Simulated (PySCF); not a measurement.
**C4H6O3: runs on many settings**

Which settings matter for C4H6O3 (`O=CC1OCCO1`)?

Programs: PySCF 2.14.0, with density-fitted response routines of our own. Each step states its level of theory. These are calculated values for one molecule in the gas phase, unless marked as measured. Atoms are numbered from 0 throughout.

### Step 1. The starting structure

13 atoms, charge 0, multiplicity 1; geometry from: GFN2-xTB.

Bonds of the start (Å): O0–C1 1.19, C1–C2 1.53, C2–O3 1.39, O3–C4 1.41, C4–C5 1.54, C5–O6 1.42, O6–C2 1.41, C1–H7 1.11, C2–H8 1.10, C4–H9 1.10, C4–H10 1.09, C5–H11 1.10, C5–H12 1.09.

### Step 2. Indirect couplings: PBE0/6-31++G**

The job: settings as JSON, then the geometry in Å.

```
{"job": {"kind": "j", "xc": "PBE0", "basis": "6-31++G**"}, "charge": 0, "multiplicity": 1}
O      2.001002     0.653788     1.401927
C      1.819105     0.021847     0.405573
C      0.784349     0.349372    -0.679701
O     -0.156782     1.294890    -0.286636
C     -1.156359     0.571576     0.403560
C     -1.090018    -0.840095    -0.220393
O      0.074596    -0.815995    -1.030801
H      2.386950    -0.897173     0.162568
H      1.323197     0.720185    -1.563369
H     -0.936507     0.540634     1.477118
H     -2.107464     1.076228     0.236141
H     -1.004364    -1.618708     0.544869
H     -1.942093    -1.056065    -0.868583
```

Level: PBE0/6-31++G** indirect spin-spin coupling, non-relativistic, gas phase.

Command:

```
> OMP_NUM_THREADS=1 python probes_run.py task.json out
```

The driver reads the jobs from task.json and runs them one after another.

The program printed:

```text
coarse grid: 11328 points
cycle   1  E = -381.1405087988  dE =  1.271e+00  |g| = 9.436e-01  |ddm| = 4.334e+00
cycle   2  E = -380.6502851468  dE =  4.902e-01  |g| = 1.852e+00  |ddm| = 3.140e+00
cycle   3  E = -381.3085019106  dE = -6.582e-01  |g| = 2.038e-01  |ddm| = 2.369e+00
cycle   4  E = -381.3149067426  dE = -6.405e-03  |g| = 1.033e-01  |ddm| = 3.093e-01
cycle   5  E = -381.3168409585  dE = -1.934e-03  |g| = 1.247e-02  |ddm| = 1.467e-01
cycle   6  E = -381.3168717601  dE = -3.080e-05  |g| = 4.649e-03  |ddm| = 2.108e-02
cycle   7  E = -381.3168759185  dE = -4.158e-06  |g| = 1.539e-03  |ddm| = 6.356e-03
final grid: 110688 points
cycle   8  E = -381.2565211267  dE = -3.229e-06  |g| = 1.520e-02  |ddm| = 5.877e-02
cycle   9  E = -381.2564310440  dE =  9.008e-05  |g| = 2.663e-02  |ddm| = 4.025e-02
cycle  10  E = -381.2565641758  dE = -1.331e-04  |g| = 3.072e-03  |ddm| = 2.734e-02
cycle  11  E = -381.2565660387  dE = -1.863e-06  |g| = 3.514e-04  |ddm| = 3.205e-03
cycle  12  E = -381.2565660621  dE = -2.336e-08  |g| = 1.276e-04  |ddm| = 7.150e-04
cycle  13  E = -381.2565660655  dE = -3.430e-09  |g| = 2.509e-05  |ddm| = 2.728e-04
cycle  14  E = -381.2565660656  dE = -9.766e-11  |g| = 1.536e-05  |ddm| = 5.995e-05
converged SCF energy = -381.2565660656

Indirect spin-spin couplings (Hz)
  i      j    bonds     total        FC       PSO       DSO        SD
  0 O    1 C    1     13.228    -5.592    18.897    -0.077         -
  0 O    2 C    2     -0.962    -2.066     1.094     0.010         -
  0 O    7 H    2     -0.718    -4.329     3.233     0.379         -
  0 O    8 H    3     -2.216    -2.420     0.001     0.202         -
  0 O    9 H    5     -0.339    -0.167    -0.021    -0.150         -
  1 C    2 C    1     63.644    64.464    -1.173     0.354         -
  1 C    3 O    2     -1.474    -1.584     0.130    -0.020         -
  1 C    4 C    3      0.496     0.496    -0.012     0.012         -
  1 C    5 C    3      0.095     0.101    -0.016     0.011         -
  1 C    6 O    2     -3.886    -4.499     0.650    -0.037         -
  1 C    7 H    1    180.829   181.032    -1.343     1.140         -
  1 C    8 H    2      3.563     3.404     0.008     0.150         -
  1 C    9 H    4      0.326     0.252    -0.094     0.168         -
  1 C   10 H    4     -0.394    -0.279     0.275    -0.391         -
  1 C   11 H    4      0.504     0.405    -0.036     0.134         -
  1 C   12 H    4      0.187     0.284     0.267    -0.364         -
  2 C    3 O    1     15.628    14.076     1.738    -0.186         -
  2 C    4 C    2     -2.988    -2.764    -0.261     0.037         -
  2 C    5 C    2     -1.599    -1.413    -0.215     0.029         -
  2 C    6 O    1     16.248    15.626     0.804    -0.183         -
  2 C    7 H    2     27.357    27.373    -0.129     0.114         -
  2 C    8 H    1    180.276   179.412    -0.552     1.416         -
  2 C    9 H    3      0.053     0.208    -0.044    -0.111         -
  2 C   10 H    3      5.361     5.558     0.328    -0.526         -
  2 C   11 H    3      1.029     1.197     0.089    -0.258         -
  2 C   12 H    3      3.317     3.478     0.291    -0.451         -
  3 O    4 C    1     11.474    11.983    -0.354    -0.155         -
  3 O    5 C    2     -0.553    -0.889     0.349    -0.013         -
  3 O    7 H    3     -1.455    -1.664    -0.038     0.247         -
  3 O    8 H    2     -9.235    -9.235    -0.012     0.012         -
  3 O    9 H    2     -3.538    -3.242    -0.343     0.046         -
  3 O   10 H    2     -8.920    -8.451    -0.494     0.024         -
  3 O   11 H    3     -0.095    -0.110    -0.218     0.233         -
  3 O   12 H    3     -0.279    -0.353    -0.085     0.159         -
  4 C    5 C    1     48.232    48.279    -0.320     0.274         -
  4 C    6 O    2     -0.361    -0.621     0.270    -0.011         -
  4 C    7 H    4     -0.265    -0.167     0.203    -0.301         -
  4 C    8 H    3      6.532     6.748     0.381    -0.598         -
  4 C    9 H    1    164.558   163.566    -0.083     1.074         -
  4 C   10 H    1    164.893   163.952    -0.078     1.020         -
  4 C   11 H    2      0.393     0.472    -0.053    -0.026         -
  4 C   12 H    2     -1.922    -1.833    -0.032    -0.058         -
  5 C    6 O    1     11.217    11.894    -0.526    -0.151         -
  5 C    8 H    3      6.416     6.613     0.373    -0.570         -
  5 C    9 H    2     -0.365    -0.249    -0.105    -0.011         -
  5 C   10 H    2     -0.773    -0.712     0.012    -0.074         -
  5 C   11 H    1    163.044   162.062    -0.045     1.027         -
  5 C   12 H    1    166.011   165.065    -0.063     1.009         -
  6 O    7 H    3     -0.084    -0.033     0.050    -0.101         -
  6 O    8 H    2     -9.009    -8.856    -0.166     0.014         -
  6 O    9 H    3     -0.058    -0.000    -0.235     0.177         -
  6 O   10 H    3     -1.151    -1.221    -0.154     0.225         -
  6 O   11 H    2     -5.160    -4.827    -0.390     0.057         -
  6 O   12 H    2     -8.638    -8.223    -0.449     0.033         -
  7 H    8 H    3     -0.903    -0.951     0.443    -0.395         -
  7 H    9 H    5     -0.222     0.079     0.564    -0.865         -
  7 H   12 H    5     -0.447    -0.035     1.003    -1.415         -
  8 H    9 H    4     -1.760    -1.001     1.560    -2.319         -
  8 H   10 H    4     -1.246    -0.624     1.389    -2.011         -
  8 H   11 H    4     -1.486    -0.750     1.611    -2.347         -
  8 H   12 H    4     -1.305    -0.759     1.202    -1.748         -
  9 H   10 H    2    -10.809   -10.330     1.612    -2.092         -
  9 H   11 H    3      8.627     8.346    -0.441     0.722         -
  9 H   12 H    3      6.418     7.179     1.408    -2.169         -
 10 H   11 H    3      3.140     3.772     1.190    -1.821         -
 10 H   12 H    3      7.956     7.787    -0.222     0.391         -
 11 H   12 H    2     -9.693    -9.197     1.656    -2.152         -
```

It took 21 s on 1 thread of Arm Neoverse V2, shared host; peak memory 0.74 GiB.

This basis has no tight s functions, so the Fermi-contact terms are rough.

A choice of the couplings up to four bonds, sorted by the number of bonds, with means over like pairs; isotopes 13C, 1H, 17O:

```tsv
pair	bonds	J (Hz)	Fermi contact (Hz)	dihedral (°)
C1–H7	1	180.8	181.0	–
C2–H8	1	180.3	179.4	–
C4–H10	1	165.5	164.5	–
C4–H9	1	163.8	162.8	–
C1–C2	1	63.6	64.5	–
C4–C5	1	48.2	48.3	–
C2–O3	1	15.9	14.9	–
O0–C1	1	13.2	-5.6	–
O3–C4	1	11.3	11.9	–
C2–H7	2	27.4	27.4	–
H9–H10	2	-10.3	-9.8	–
O3–H8	2	-9.1	-9.0	–
O3–H10	2	-8.8	-8.3	–
O3–H9	2	-4.3	-4.0	–
C1–H8	2	3.6	3.4	–
C1–O3	2	-2.7	-3.0	–
C2–C4	2	-2.3	-2.1	–
C4–H12	2	-1.3	-1.3	–
H9–H11	3	8.6	8.3	10
H10–H12	3	8.0	7.8	9
C4–H8	3	6.5	6.7	155
H9–H12	3	4.8	5.5	–
C2–H10	3	4.3	4.5	–
O0–H8	3	-2.2	-2.4	108
H8–H9	4	-1.6	-0.9	–
H8–H10	4	-1.3	-0.7	–
```

The spin-dipole term was not solved, so all couplings lack that part.

The response was solved for the nuclei of C, H alone, so couplings that need other nuclei can be missing.

Quadrupole couplings from the field gradients of the same density:

```tsv
atom	isotope	eQq/h (MHz)	η
O0	17O	11.5	0.53
O6	17O	11.2	0.92
O3	17O	11.1	0.90
```

### Step 3. NMR shieldings: PBE0/pcSseg-1

The job, as its differences from that of step 2:

```diff
@@ -1,2 +1,2 @@
-{"job": {"kind": "j", "xc": "PBE0", "basis": "6-31++G**"}, "charge": 0, "multiplicity": 1}
+{"job": {"kind": "nmr", "xc": "PBE0", "basis": "pcSseg-1", "pop": true}, "charge": 0, "multiplicity": 1}
 O      2.001002     0.653788     1.401927
```

With the program's defaults for keys left out, this is: GIAO PBE0/pcSseg-1 NMR shielding, non-relativistic, gas phase.

The program printed:

```text
coarse grid: 11328 points
cycle   1  E = -380.9411480824  dE =  1.271e+00  |g| = 1.003e+00  |ddm| = 3.207e+00
cycle   2  E = -380.4421788799  dE =  4.990e-01  |g| = 1.915e+00  |ddm| = 2.210e+00
cycle   3  E = -381.1173643928  dE = -6.752e-01  |g| = 2.214e-01  |ddm| = 1.671e+00
cycle   4  E = -381.1247336372  dE = -7.369e-03  |g| = 1.091e-01  |ddm| = 2.203e-01
cycle   5  E = -381.1267096919  dE = -1.976e-03  |g| = 1.429e-02  |ddm| = 7.732e-02
cycle   6  E = -381.1267492674  dE = -3.958e-05  |g| = 4.924e-03  |ddm| = 1.223e-02
cycle   7  E = -381.1267536340  dE = -4.367e-06  |g| = 1.585e-03  |ddm| = 4.583e-03
final grid: 110688 points
cycle   8  E = -381.2011292915  dE = -5.106e-06  |g| = 1.727e-02  |ddm| = 2.372e-02
cycle   9  E = -381.2010210128  dE =  1.083e-04  |g| = 3.005e-02  |ddm| = 2.743e-02
cycle  10  E = -381.2011797857  dE = -1.588e-04  |g| = 3.373e-03  |ddm| = 1.893e-02
cycle  11  E = -381.2011818891  dE = -2.103e-06  |g| = 3.255e-04  |ddm| = 2.252e-03
cycle  12  E = -381.2011819060  dE = -1.695e-08  |g| = 1.433e-04  |ddm| = 3.746e-04
cycle  13  E = -381.2011819103  dE = -4.267e-09  |g| = 2.455e-05  |ddm| = 1.321e-04
cycle  14  E = -381.2011819104  dE = -8.731e-11  |g| = 1.503e-05  |ddm| = 2.960e-05
converged SCF energy = -381.2011819104

GIAO shielding tensors (ppm)
atom      isotropic    diamagn.    paramagn.     s11        s22        s33       span
  0 O     -378.766     398.006    -776.771  -1060.418   -462.538    386.659   1447.077
  1 C      -19.369     249.284    -268.653   -103.335    -34.473     79.701    183.036
  2 C       77.360     249.360    -172.000     44.167     88.381     99.533     55.367
  3 O      263.529     396.987    -133.458    185.727    280.607    324.255    138.527
  4 C      119.891     247.596    -127.705     82.238    107.587    169.847     87.609
  5 C      119.946     246.745    -126.799     84.405    105.880    169.552     85.147
  6 O      263.250     397.307    -134.058    156.648    283.043    350.058    193.410
  7 H       21.939      27.947      -6.009     19.053     21.030     25.732      6.679
  8 H       26.354      29.120      -2.766     21.726     26.048     31.289      9.562
  9 H       27.739      30.426      -2.687     23.549     26.054     33.615     10.066
 10 H       27.514      29.109      -1.595     23.727     25.309     33.506      9.779
 11 H       27.775      29.853      -2.079     23.890     25.827     33.607      9.717
 12 H       27.519      29.011      -1.492     23.063     25.625     33.870     10.806
```

It took 19 s on 1 thread of Arm Neoverse V2, shared host; peak memory 0.79 GiB.

The references, computed at this level on geometries of the same kind, shield at (ppm): 1H TMS 31.72, 13C TMS 186.9, 17O H2O 336.1. Their shielding less the atom's gives the shift. The references are single molecules in the gas phase, so shifts against H2O, NH3, PH3, H3PO4 or CFCl3 are not on the usual liquid scales and can be off by tens of ppm. Atoms listed in one row are averaged.

```tsv
atoms	environment	σ (ppm)	δ (ppm)	δ scaled to CDCl3
C1	aldehyde carbonyl carbon	-19.4	206.3	199.4
C2	sp3 carbon bearing two oxygens	77.4	109.6	105.0
C4, C5	sp3 CH2 bonded to O	119.9	67.0	63.5
H7	hydrogen on an aldehyde carbonyl carbon	21.94	9.78	9.32
H8	hydrogen on an sp3 carbon bearing two oxygens	26.35	5.36	5.16
H10, H12	hydrogen on an sp3 CH2 bonded to O	27.52	4.20	4.07
H9, H11	hydrogen on an sp3 CH2 bonded to O	27.76	3.96	3.84
O0	aldehyde oxygen	-378.8	714.8	–
O3, O6	ether oxygen	263.4	72.7	–
```

The scaled column applies a straight-line fit of computed shieldings to shifts measured in CDCl3 (root-mean-square error 0.16 ppm for H, 1.9 ppm for C).

Charges from the same density, by scheme (e):

```tsv
atoms	Mulliken	IAO	Hirshfeld	ESP fit
O0	-0.33	-0.36	-0.21	-0.41
C1	0.26	0.23	0.12	0.38
C2	0.25	0.21	0.10	0.37
O3, O6	-0.49	-0.39	-0.15	-0.43
C4, C5	0.02	-0.08	0.00	0.12
```

Mayer bond orders: O0–C1 2.06, C1–C2 0.89, C2–O3 0.99, O3–C4 0.91, C4–C5 1.03, C5–O6 0.91, O6–C2 0.94.

Ring of atoms C2, O3, C4, C5, O6: NICS(0) -11.2, NICS(1) -4.2, NICS(1)zz -9.5 ppm (means of both faces).

Orbitals, density, ELF and potential are computed afterwards from the orbital file.

Frontier orbitals at PBE0/pcSseg-1, with the share of their density that lies nearest to each atom:

```tsv
orbital	energy (eV)	lies on
HOMO	-7.22	O0 38 %; O6 14 %; O3 11 %
LUMO	-1.11	C1 42 %; O0 33 %; H7 9 %
```

ELF in a plane through or near 4 of the atoms.

Values, 10 rows by 14 columns:
```
0.00 0.00 0.00 0.00 0.00 0.00 0.00 0.00 0.00 0.00 0.00 0.00 0.00 0.00
0.00 0.00 0.00 0.00 0.00 0.00 0.00 0.00 0.00 0.00 0.00 0.00 0.00 0.00
0.00 0.00 0.01 0.14 0.35 0.03 0.04 0.03 0.05 0.23 0.50 0.02 0.00 0.00
0.00 0.00 0.08 0.35 0.52 0.06 0.39 0.31 0.39 0.92 0.99 0.66 0.00 0.00
0.00 0.00 0.11 0.51 0.49 0.37 0.38 0.62 0.32 0.87 0.91 0.29 0.00 0.00
0.00 0.00 0.05 0.35 0.57 0.89 0.41 0.09 0.65 0.50 0.10 0.01 0.00 0.00
0.00 0.00 0.05 0.30 0.07 0.12 0.75 0.36 0.49 0.97 1.00 0.79 0.00 0.00
0.00 0.00 0.00 0.01 0.00 0.17 0.83 0.85 0.13 0.64 0.99 0.33 0.00 0.00
0.00 0.00 0.00 0.00 0.00 0.02 0.31 0.32 0.02 0.01 0.06 0.00 0.00 0.00
0.00 0.00 0.00 0.00 0.00 0.00 0.00 0.00 0.00 0.00 0.00 0.00 0.00 0.00
```
The map spans 9.8 Å across and 8.0 Å up, centred on the molecule. Atoms in the plane (x, y in Å): C4 (1.1, 0.8), O6 (0.0, -1.3), H10 (2.0, 1.1), H12 (2.0, -1.2).

On the surface of density 0.002 e/bohr³ the electrostatic potential runs from -1.51 V near O0 to 1.34 V near H8.

### Step 4. Nuclear shieldings: PBE0/pcSseg-1

The job, as its differences from that of step 3:

```diff
@@ -1,2 +1,2 @@
-{"job": {"kind": "nmr", "xc": "PBE0", "basis": "pcSseg-1", "pop": true}, "charge": 0, "multiplicity": 1}
+{"job": {"kind": "nmr", "xc": "PBE0", "basis": "pcSseg-1", "pop": true, "scf": {"guess": "huckel"}}, "charge": 0, "multiplicity": 1}
 O      2.001002     0.653788     1.401927
```

Level: GIAO PBE0/pcSseg-1 NMR shielding, non-relativistic, gas phase.

The program printed:

```text
final grid: 110688 points
cycle   1  E = -371.1183989012  dE =  6.298e+00  |g| = 6.992e+00  |ddm| = 6.906e+00
cycle   2  E = -358.7839950714  dE =  1.233e+01  |g| = 8.784e+00  |ddm| = 1.467e+01
cycle   3  E = -380.8119939846  dE = -2.203e+01  |g| = 1.228e+00  |ddm| = 1.401e+01
cycle   4  E = -379.2581672587  dE =  1.554e+00  |g| = 2.653e+00  |ddm| = 3.897e+00
cycle   5  E = -381.1650074199  dE = -1.907e+00  |g| = 4.208e-01  |ddm| = 2.330e+00
cycle   6  E = -381.1930629614  dE = -2.806e-02  |g| = 1.926e-01  |ddm| = 4.518e-01
cycle   7  E = -381.2004408577  dE = -7.378e-03  |g| = 6.199e-02  |ddm| = 1.677e-01
cycle   8  E = -381.2010380639  dE = -5.972e-04  |g| = 2.599e-02  |ddm| = 4.517e-02
cycle   9  E = -381.2011734340  dE = -1.354e-04  |g| = 6.652e-03  |ddm| = 2.373e-02
cycle  10  E = -381.2011810211  dE = -7.587e-06  |g| = 2.197e-03  |ddm| = 5.671e-03
cycle  11  E = -381.2011817932  dE = -7.721e-07  |g| = 7.627e-04  |ddm| = 1.795e-03
cycle  12  E = -381.2011819046  dE = -1.114e-07  |g| = 1.660e-04  |ddm| = 7.106e-04
cycle  13  E = -381.2011819099  dE = -5.260e-09  |g| = 4.670e-05  |ddm| = 1.396e-04
cycle  14  E = -381.2011819104  dE = -5.219e-10  |g| = 1.243e-05  |ddm| = 6.419e-05
converged SCF energy = -381.2011819104

GIAO shielding tensors (ppm)
atom      isotropic    diamagn.    paramagn.     s11        s22        s33       span
  0 O     -378.768     398.006    -776.774  -1060.425   -462.536    386.657   1447.083
  1 C      -19.371     249.284    -268.655   -103.337    -34.476     79.700    183.037
  2 C       77.361     249.360    -171.999     44.167     88.381     99.534     55.367
  3 O      263.533     396.987    -133.454    185.732    280.608    324.261    138.529
  4 C      119.891     247.596    -127.705     82.238    107.587    169.848     87.609
  5 C      119.946     246.745    -126.799     84.405    105.880    169.552     85.147
  6 O      263.249     397.308    -134.059    156.644    283.043    350.060    193.416
  7 H       21.939      27.947      -6.009     19.053     21.030     25.732      6.679
  8 H       26.354      29.120      -2.766     21.726     26.048     31.289      9.563
  9 H       27.739      30.426      -2.687     23.549     26.054     33.615     10.066
 10 H       27.514      29.109      -1.595     23.727     25.309     33.506      9.779
 11 H       27.775      29.854      -2.079     23.890     25.827     33.607      9.717
 12 H       27.519      29.011      -1.492     23.063     25.625     33.870     10.806
```

Wall time 19 s (1 thread of Arm Neoverse V2, shared host); peak memory 0.72 GiB.

In short: δ C1 206.3, C2 109.6, C4 67.0, O0 714.8, H7 9.78, H8 5.36 ppm (means over like atoms).

### Step 5. Shielding tensors: OPBE/pcSseg-1

The job, as its differences from that of step 4:

```diff
@@ -1,2 +1,2 @@
-{"job": {"kind": "nmr", "xc": "PBE0", "basis": "pcSseg-1", "pop": true, "scf": {"guess": "huckel"}}, "charge": 0, "multiplicity": 1}
+{"job": {"kind": "nmr", "xc": "OPBE", "basis": "pcSseg-1", "pop": true, "gauge": [0, 0, 0], "scf": {"aux": "sto-3g", "max_cycle": 92}}, "charge": 0, "multiplicity": 1}
 O      2.001002     0.653788     1.401927
```

Method: common gauge origin OPBE/pcSseg-1 NMR shielding, non-relativistic, gas phase.

The program printed:

```text
final grid: 110688 points
cycle   1  E = -387.3663867959  dE =  4.847e-01  |g| = 8.368e-01  |ddm| = 3.506e+00
cycle   2  E = -386.8542437387  dE =  5.121e-01  |g| = 1.749e+00  |ddm| = 1.957e+00
cycle   3  E = -387.4998941682  dE = -6.457e-01  |g| = 2.773e-01  |ddm| = 1.518e+00
cycle   4  E = -387.5130623215  dE = -1.317e-02  |g| = 1.422e-01  |ddm| = 3.044e-01
cycle   5  E = -387.5170949987  dE = -4.033e-03  |g| = 1.872e-02  |ddm| = 1.140e-01
cycle   6  E = -387.5171556979  dE = -6.070e-05  |g| = 5.879e-03  |ddm| = 1.745e-02
cycle   7  E = -387.5171628442  dE = -7.146e-06  |g| = 1.985e-03  |ddm| = 6.888e-03
cycle   8  E = -387.5171635366  dE = -6.924e-07  |g| = 7.642e-04  |ddm| = 2.094e-03
cycle   9  E = -387.5171636651  dE = -1.285e-07  |g| = 6.236e-05  |ddm| = 7.392e-04
cycle  10  E = -387.5171636660  dE = -9.062e-10  |g| = 1.598e-05  |ddm| = 7.369e-05
converged SCF energy = -387.5171636660

GIAO shielding tensors (ppm)
atom      isotropic    diamagn.    paramagn.     s11        s22        s33       span
  0 O      -78.157     412.620    -490.777   -402.476   -213.169    381.176    783.653
  1 C      116.882     419.012    -302.130     53.942    134.230    162.475    108.533
  2 C      157.612     452.941    -295.328    132.710    163.649    176.478     43.768
  3 O      277.511     520.904    -243.393    216.941    294.510    321.082    104.140
  4 C      163.290     398.506    -235.216    144.188    156.021    189.661     45.472
  5 C      161.689     391.039    -229.351    144.863    152.033    188.170     43.307
  6 O      271.326     518.727    -247.401    204.851    289.566    319.561    114.710
  7 H       31.242      25.122       6.120      9.844     29.809     54.073     44.229
  8 H       34.356      22.766      11.590     20.022     27.027     56.018     35.996
  9 H       44.676      90.162     -45.485     31.811     39.795     62.423     30.612
 10 H       29.764      -2.930      32.694     19.526     20.678     49.089     29.564
 11 H       40.719      65.474     -24.756     29.773     36.678     55.705     25.932
 12 H       30.258      -0.325      30.583     20.196     21.649     48.928     28.732
```

Wall time 8.4 s (1 thread of Arm Neoverse V2, shared host); peak memory 0.5 GiB.

It converged, yet the result is unsound: the fitting basis sto-3g is not made for Coulomb and exchange fitting here; a common gauge origin replaces GIAOs, so the shieldings depend on where the origin lies. Its shieldings differ from those of step 3 (PBE0/pcSseg-1) by up to 301 ppm (O0).

(Part 1 of 2 ends here.)
